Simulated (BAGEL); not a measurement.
**C2H4BCl (SMILES C=CBCl): a chain of runs**

Aim: a single-point energy (HF/def2-SVP), then the energy (NEVPT2(2,2)/def2-SVP), then the energy (CASPT2(2,2)/def2-SVP) of C2H4BCl. 

The calculation is run with BAGEL 1.2.2.

2 further runs of the same task are left out: 2 set aside as unsound or not needed.

**1. The structure to begin with**

The species is C2H4BCl (8 atoms), meant as a singlet with charge 0. SMILES: `C=CBCl`. The C2–H7 distance was set to 1.469 Å, away from the relaxed value.

Bond lengths: C1–C2 1.337 Å, C2–B3 1.531 Å, B3–Cl4 1.750 Å, C1–H5 1.086 Å, C1–H6 1.086 Å, B3–H8 1.194 Å. Angles: C1–C2–B3 119.9°, C2–B3–Cl4 121.0°, C2–C1–H5 120.8°, C2–C1–H6 122.7°, C2–B3–H8 121.9°, Cl4–B3–H8 117.1°, H5–C1–H6 116.4°. A long bond or contact: C2–H7 1.469 Å.

**2. The energy at HF/def2-SVP (density fitting with svp-jkfit) (run 1)**

File hf.json:

```json
{ "bagel" : [

{
  "title" : "molecule",
  "basis" : "svp",
  "df_basis" : "svp-jkfit",
  "angstrom" : true,
  "geometry" : [
    { "atom" : "C", "xyz" : [       0.136817,       1.257142,      -0.568088 ] },
    { "atom" : "C", "xyz" : [       0.133217,       0.094942,       0.093012 ] },
    { "atom" : "B", "xyz" : [      -0.749183,      -1.057158,      -0.394488 ] },
    { "atom" : "Cl", "xyz" : [      -0.775683,      -2.590358,       0.448512 ] },
    { "atom" : "H", "xyz" : [      -0.480283,       1.397642,      -1.450888 ] },
    { "atom" : "H", "xyz" : [       0.744517,       2.104242,      -0.263188 ] },
    { "atom" : "H", "xyz" : [       0.984000,      -0.048700,       1.281300 ] },
    { "atom" : "H", "xyz" : [      -1.445583,      -0.954258,      -1.358488 ] }
  ]
},

{ "title" : "hf" },

{ "title" : "print", "file" : "orbitals.molden", "orbitals" : true }

]}
```

On the command line:

```console
BAGEL_NUM_THREADS=1 BAGEL hf.json > hf.out
```

Log:

```text
* using 1 threads per process

  ===============================================================
  ===============================================================

  *** Geometry ***

  { "atom" : "C", "xyz" : [      0.258547,      2.375654,     -1.073531 ] },
  { "atom" : "C", "xyz" : [      0.251744,      0.179414,      0.175767 ] },
  { "atom" : "B", "xyz" : [     -1.415751,     -1.997739,     -0.745474 ] },
  { "atom" : "Cl", "xyz" : [     -1.465828,     -4.895067,      0.847565 ] },
  { "atom" : "H", "xyz" : [     -0.907603,      2.641161,     -2.741781 ] },
  { "atom" : "H", "xyz" : [      1.406933,      3.976441,     -0.497353 ] },
  { "atom" : "H", "xyz" : [      1.859491,     -0.092030,      2.421306 ] },
  { "atom" : "H", "xyz" : [     -2.731756,     -1.803286,     -2.567170 ] },

  Number of auxiliary basis functions:      425

  Since a DF basis is specified, we compute 2- and 3-index integrals:
    o Being stored without compression. Storage requirement is 0.022 GB

  Number of basis functions:       80
  Number of electrons      :       38

    * METHOD: MOLECULE                             0.17

  *** RHF ***

  === Nuclear Repulsion ===
   119.8936343839

      * DIIS with orbital gradients will be used.

  === RHF iteration (svp) ===
      0       -561.90168021          0.01250217           0.04
      1       -561.98385762          0.00527121           0.04
      2       -561.99533257          0.00136864           0.04
      3       -561.99654281          0.00024818           0.04
      4       -561.99658228          0.00010390           0.04
      5       -561.99658954          0.00002864           0.04
      6       -561.99659069          0.00001197           0.04
      7       -561.99659085          0.00000339           0.04
      8       -561.99659087          0.00000085           0.04
      9       -561.99659087          0.00000031           0.04
     10       -561.99659087          0.00000011           0.04
     11       -561.99659087          0.00000003           0.04
     12       -561.99659087          0.00000001           0.04
     13       -561.99659087          0.00000000           0.04
    * SCF iteration converged.

    * Permanent dipole moment:
           (   -0.129359,    -0.824753,     0.304085) a.u.

    * METHOD: HF                                   0.69

    * METHOD: PRINT                                0.02

  ===============================================================
```

It took 1 s on 1 thread of Arm Neoverse V1, shared host; peak memory 0.15 GiB.

**3. The energy at NEVPT2(2,2)/def2-SVP (density fitting with svp-jkfit) (run 2)**

File calc.json:

```json
{ "bagel": [

{
  "title": "molecule",
  "basis": "svp",
  "df_basis": "svp-jkfit",
  "angstrom": true,
  "geometry": [
    { "atom": "C", "xyz": [       0.136817,       1.257142,      -0.568088 ] },
    { "atom": "C", "xyz": [       0.133217,       0.094942,       0.093012 ] },
    { "atom": "B", "xyz": [      -0.749183,      -1.057158,      -0.394488 ] },
    { "atom": "Cl", "xyz": [      -0.775683,      -2.590358,       0.448512 ] },
    { "atom": "H", "xyz": [      -0.480283,       1.397642,      -1.450888 ] },
    { "atom": "H", "xyz": [       0.744517,       2.104242,      -0.263188 ] },
    { "atom": "H", "xyz": [       0.984000,      -0.048700,       1.281300 ] },
    { "atom": "H", "xyz": [      -1.445583,      -0.954258,      -1.358488 ] }
  ]
},

{
  "title": "hf",
  "charge": 0
},

{
  "title": "nevpt2",
  "nstate": 1,
  "nact": 2,
  "nclosed": 18,
  "charge": 0,
  "active": [17, 21],
  "maxiter": 200,
  "natocc": true,
  "ncore": 8
},

{
  "title": "print",
  "file": "orbitals.molden",
  "orbitals": true
}

]}
```

On the command line:

```console
BAGEL_NUM_THREADS=1 BAGEL calc.json > calc.out
```

Log:

```text
* using 1 threads per process

  ===============================================================
  ===============================================================

  *** Geometry ***

  { "atom" : "C", "xyz" : [      0.258547,      2.375654,     -1.073531 ] },
  { "atom" : "C", "xyz" : [      0.251744,      0.179414,      0.175767 ] },
  { "atom" : "B", "xyz" : [     -1.415751,     -1.997739,     -0.745474 ] },
  { "atom" : "Cl", "xyz" : [     -1.465828,     -4.895067,      0.847565 ] },
  { "atom" : "H", "xyz" : [     -0.907603,      2.641161,     -2.741781 ] },
  { "atom" : "H", "xyz" : [      1.406933,      3.976441,     -0.497353 ] },
  { "atom" : "H", "xyz" : [      1.859491,     -0.092030,      2.421306 ] },
  { "atom" : "H", "xyz" : [     -2.731756,     -1.803286,     -2.567170 ] },

  Number of auxiliary basis functions:      425

  Since a DF basis is specified, we compute 2- and 3-index integrals:
    o Being stored without compression. Storage requirement is 0.022 GB

  Number of basis functions:       80
  Number of electrons      :       38

    * METHOD: MOLECULE                             0.17

  *** RHF ***

  === Nuclear Repulsion ===
   119.8936343839

      * DIIS with orbital gradients will be used.

  === RHF iteration (svp) ===
      0       -561.90168021          0.01250217           0.04
      1       -561.98385762          0.00527121           0.04
      2       -561.99533257          0.00136864           0.04
      3       -561.99654281          0.00024818           0.04
      4       -561.99658228          0.00010390           0.04
      5       -561.99658954          0.00002864           0.04
      6       -561.99659069          0.00001197           0.04
      7       -561.99659085          0.00000339           0.04
      8       -561.99659087          0.00000085           0.04
      9       -561.99659087          0.00000031           0.04
     10       -561.99659087          0.00000011           0.04
     11       -561.99659087          0.00000003           0.04
     12       -561.99659087          0.00000001           0.04
     13       -561.99659087          0.00000000           0.04
    * SCF iteration converged.

    * Permanent dipole moment:
           (   -0.129359,    -0.824753,     0.304085) a.u.

    * METHOD: HF                                   0.69

    * freezing 8 orbitals
  ---------------------------
      CASSCF calculation
  ---------------------------

    ==== Active orbitals : =====
         Orbital 17
         Orbital 21
    ============================

    * nstate   :      1
    * nclosed  :     18
    * nact     :      2
    * nvirt    :     60
  === CASSCF iteration (svp) ===

    * Using the second-order algorithm

      0  0      -561.99873933     4.49e-04      0.01

      1  0      -562.02249416     1.82e-03      0.19

      2  0      -562.02388723     2.09e-04      0.22

      3  0      -562.02391055     3.98e-05      0.23

      4  0      -562.02391108     8.64e-06      0.21

      5  0      -562.02391110     2.08e-06      0.22

      6  0      -562.02391110     5.23e-07      0.23

      7  0      -562.02391110     1.33e-07      0.22

      8  0      -562.02391110     3.37e-08      0.20

      9  0      -562.02391110     8.60e-09      0.17

    * Second-order optimization converged. *

     guess   0:   closed 1.                   open ..

  === FCI iteration ===

      0  0      -561.99583300     8.39e-02      0.00
      1  0      -562.02391006     4.14e-04      0.00
      2  0 *    -562.02391110     4.58e-16      0.00

     * ci vector, state   0, <S^2> = 0.0000
       2.     0.9862860711
       .2    -0.1650448000

  === DF-NEVPT2 calculation ===

    * 3-index integral transformation done
    * assembly done

      NEVPT2 correlation energy:   -0.4588276641      0.15

          (+0)     -0.4045215657
          (+0)'    -0.0154367321
          (+1)     -0.0066625760
          (+1)'    -0.0000000000
          (+2)     -0.0002453565
          (-1)     -0.0252117923
          (-1)'     0.0000000000
          (-2)     -0.0067496416

      NEVPT2 total energy:       -562.4827387606

    * METHOD: NEVPT2                               2.22

    * METHOD: PRINT                                0.02

  ===============================================================
```

Wall time 3.3 s (1 thread of Arm Neoverse V1, shared host); peak memory 0.15 GiB.

**4. A single-point energy at CASPT2(2,2)/def2-SVP (density fitting with svp-jkfit) (run 3)**

File job.json:

```json
{ "bagel": [

{
  "title": "molecule",
  "basis": "svp",
  "df_basis": "svp-jkfit",
  "angstrom": true,
  "geometry": [
    { "atom": "C", "xyz": [    0.136817,    1.257142,   -0.568088 ] },
    { "atom": "C", "xyz": [    0.133217,    0.094942,    0.093012 ] },
    { "atom": "B", "xyz": [   -0.749183,   -1.057158,   -0.394488 ] },
    { "atom": "Cl", "xyz": [   -0.775683,   -2.590358,    0.448512 ] },
    { "atom": "H", "xyz": [   -0.480283,    1.397642,   -1.450888 ] },
    { "atom": "H", "xyz": [    0.744517,    2.104242,   -0.263188 ] },
    { "atom": "H", "xyz": [    0.984000,   -0.048700,    1.281300 ] },
    { "atom": "H", "xyz": [   -1.445583,   -0.954258,   -1.358488 ] }
  ]
},
{
  "title": "hf"
},
{
  "title": "casscf",
  "nstate": 1,
  "nact": 2,
  "nclosed": 18,
  "nspin": 0,
  "active": [17, 21],
  "maxiter": 200,
  "natocc": true
},
{
  "title": "print",
  "file": "orbitals.molden",
  "orbitals": true
},
{
  "title": "smith",
  "method": "caspt2",
  "ms": true,
  "xms": true,
  "sssr": true,
  "shift": 0.2,
  "shift_imag": true,
  "ncore": 8
}

]}
```

On the command line:

```console
BAGEL_NUM_THREADS=1 BAGEL job.json > job.out
```

Log:

```text
* using 1 threads per process

  ===============================================================
  ===============================================================

  *** Geometry ***

  { "atom" : "C", "xyz" : [      0.258547,      2.375654,     -1.073531 ] },
  { "atom" : "C", "xyz" : [      0.251744,      0.179414,      0.175767 ] },
  { "atom" : "B", "xyz" : [     -1.415751,     -1.997739,     -0.745474 ] },
  { "atom" : "Cl", "xyz" : [     -1.465828,     -4.895067,      0.847565 ] },
  { "atom" : "H", "xyz" : [     -0.907603,      2.641161,     -2.741781 ] },
  { "atom" : "H", "xyz" : [      1.406933,      3.976441,     -0.497353 ] },
  { "atom" : "H", "xyz" : [      1.859491,     -0.092030,      2.421306 ] },
  { "atom" : "H", "xyz" : [     -2.731756,     -1.803286,     -2.567170 ] },

  Number of auxiliary basis functions:      425

  Since a DF basis is specified, we compute 2- and 3-index integrals:
    o Being stored without compression. Storage requirement is 0.022 GB

  Number of basis functions:       80
  Number of electrons      :       38

    * METHOD: MOLECULE                             0.17

  *** RHF ***

  === Nuclear Repulsion ===
   119.8936343839

      * DIIS with orbital gradients will be used.

  === RHF iteration (svp) ===
      0       -561.90168021          0.01250217           0.04
      1       -561.98385762          0.00527121           0.04
      2       -561.99533257          0.00136864           0.04
      3       -561.99654281          0.00024818           0.04
      4       -561.99658228          0.00010390           0.04
      5       -561.99658954          0.00002864           0.04
      6       -561.99659069          0.00001197           0.04
      7       -561.99659085          0.00000339           0.04
      8       -561.99659087          0.00000085           0.04
      9       -561.99659087          0.00000031           0.04
     10       -561.99659087          0.00000011           0.04
     11       -561.99659087          0.00000003           0.04
     12       -561.99659087          0.00000001           0.04
     13       -561.99659087          0.00000000           0.04
    * SCF iteration converged.

    * Permanent dipole moment:
           (   -0.129359,    -0.824753,     0.304085) a.u.

    * METHOD: HF                                   0.68

  ---------------------------
      CASSCF calculation
  ---------------------------

    ==== Active orbitals : =====
         Orbital 17
         Orbital 21
    ============================

    * nstate   :      1
    * nclosed  :     18
    * nact     :      2
    * nvirt    :     60
  === CASSCF iteration (svp) ===

    * Using the second-order algorithm

      0  0      -561.99873933     4.49e-04      0.01

      1  0      -562.02249416     1.82e-03      0.18

      2  0      -562.02388723     2.09e-04      0.22

      3  0      -562.02391055     3.98e-05      0.23

      4  0      -562.02391108     8.64e-06      0.22

      5  0      -562.02391110     2.08e-06      0.21

      6  0      -562.02391110     5.23e-07      0.23

      7  0      -562.02391110     1.33e-07      0.22

      8  0      -562.02391110     3.37e-08      0.20

      9  0      -562.02391110     8.60e-09      0.18

    * Second-order optimization converged. *

     guess   0:   closed 1.                   open ..

  === FCI iteration ===

      0  0      -561.99583300     8.39e-02      0.00
      1  0      -562.02391006     4.14e-04      0.00
      2  0 *    -562.02391110     4.58e-16      0.00

     * ci vector, state   0, <S^2> = 0.0000
       2.     0.9862860711
       .2    -0.1650448000

    * METHOD: CASSCF                               2.00

    * METHOD: PRINT                                0.02

  === SMITH program ===

    * freezing 8 orbitals

    * Approximate memory requirement for SMITH calulation per MPI process:
      o Storage requirement for T-amplitude, lambda, and residual is 0.01 GB
      o Storage requirement for MO integrals is 0.00 GB
    * Calculating and saving rdm4f

    * Zeroth order energy : state  0       -0.9529963158

    * CASPT2 iteration is performed using orthogonal basis

      -------------------------------------------  CASPT2 iteration  ---------------------------------------------------
       #      aibj      arbs      arbi      airj      risj      airs      arst      rist         Etot      error   time
      ------------------------------------------------------------------------------------------------------------------

       0  -0.40286  -0.00811  -0.02600  -0.00719  -0.00036  -0.01357   0.00000   0.00000   -0.4580868  0.0013463   0.06
       1  -0.40302  -0.00815  -0.02609  -0.00733  -0.00039  -0.01386  -0.00000  -0.00000   -0.4588262  0.0002150   0.05
       2  -0.40303  -0.00815  -0.02608  -0.00733  -0.00039  -0.01387  -0.00000  -0.00000   -0.4588492  0.0000425   0.05
       3  -0.40303  -0.00815  -0.02608  -0.00732  -0.00039  -0.01387  -0.00000  -0.00000   -0.4588499  0.0000088   0.05
       4  -0.40303  -0.00815  -0.02608  -0.00733  -0.00039  -0.01387  -0.00000  -0.00000   -0.4588499  0.0000018   0.05
       5  -0.40303  -0.00815  -0.02608  -0.00733  -0.00039  -0.01387  -0.00000   0.00000   -0.4588499  0.0000003   0.06

      ------------------------------------------------------------------------------------------------------------------

    * CASPT2 energy : state  0     -562.4857169313
        w/o shift correction       -562.4827610131
        reference weight              0.8543841882

    * METHOD: SMITH                                0.47

  ===============================================================
```

Run time: 3.6 s. Hardware: 1 thread of Arm Neoverse V1, shared host; peak memory 0.16 GiB.

**5. Results**

| quantity | value |
| --- | --- |
| run 1, HF/def2-SVP: total energy | -561.99659 Eh |
| run 1, HF/def2-SVP: dipole moment | 2.26 D |
| run 1, HF/def2-SVP: HOMO energy | -10.92 eV |
| run 1, HF/def2-SVP: LUMO energy | 1.76 eV |
| run 1, HF/def2-SVP: HOMO–LUMO gap | 12.68 eV |
| run 2, NEVPT2(2,2)/def2-SVP: total energy | -562.48274 Eh |
| run 3, CASPT2(2,2)/def2-SVP: total energy | -562.48572 Eh |
